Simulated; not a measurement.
This script drives the DFT code, driven from Python.

`bde.py`:
```python
"""Cost of removing each kind of hydrogen from CH7AlO2Si, fragments frozen."""

import dft as az
from ase import Atoms

BASIS_SET = "def2-SVPD"
XC = "hf"


def energy(molecule, charge=0, unpaired=0):
    calc = molecule.calculation().basis(gaussian=BASIS_SET).functional(XC)
    if charge:
        calc = calc.charge(charge)
    if unpaired:
        calc = calc.spin("collinear", total=unpaired)
    return calc.run().report["free_energy_ev"]

def without(molecule, index):
    rest = az.Crystal.molecule()
    for i, site in enumerate(molecule.cartesian_sites):
        if i != index:
            rest = rest.atom(site.symbol, site.position_ang)
    return rest

atoms = Atoms(["C", "Al", "O", "Si", "O", "H", "H", "H", "H", "H", "H", "H"], positions=[
    [-1.8694, 0.874, -0.0348],
    [-0.3358, -0.1162, -0.6639],
    [-0.0228, -0.287, -2.4702],
    [1.191, -1.0866, 0.9139],
    [2.6986, -0.4612, 0.7102],
    [-1.9515, 0.9309, 1.0609],
    [-1.8157, 1.9659, -0.4076],
    [-2.8024, 0.469, -0.4537],
    [0.5872, 0.5058, -2.6325],
    [1.1543, -2.5506, 0.7299],
    [0.6165, -0.8094, 2.295],
    [2.6271, 0.5102, 0.9868],
])
ch7alo2si = az.Crystal.molecule_from_ase(atoms)

whole = energy(ch7alo2si, 0)
hydrogen = energy(az.Crystal.molecule().atom("H", (0, 0, 0)), 0, 1)
print(f"E(molecule) = {whole:.5f} eV, E(H) = {hydrogen:.5f} eV")
for index in [7, 8, 10]:
    radical = energy(without(ch7alo2si, index), 0, 1)
    print(f"H{index}: homolysis {96.485332 * (radical + hydrogen - whole):.1f} kJ/mol")
```

It is started by `python bde.py`. Estimate its wall time and peak memory on 1 thread of Arm Neoverse V1, on a shared host.

It took about 66 s, with a peak of 0.77 GiB, for 5 runs of the engine.

```console
$ python bde.py
E(molecule) = -19654.31758 eV, E(H) = -13.58606 eV
H7: homolysis 360.9 kJ/mol
H8: homolysis 331.7 kJ/mol
H10: homolysis 300.9 kJ/mol
```

Total energies depend on the basis set; only differences at equal settings carry meaning. The geometry is a force-field or estimated start, not a minimum of this method, and the basis set is short of its limit. All parts are taken at fixed geometry, without zero-point energy. Hartree-Fock leaves correlation out, so bond, atomisation and ionisation energies come out well too low.

(Lines on the test bed's own set-up are left out of the output.)
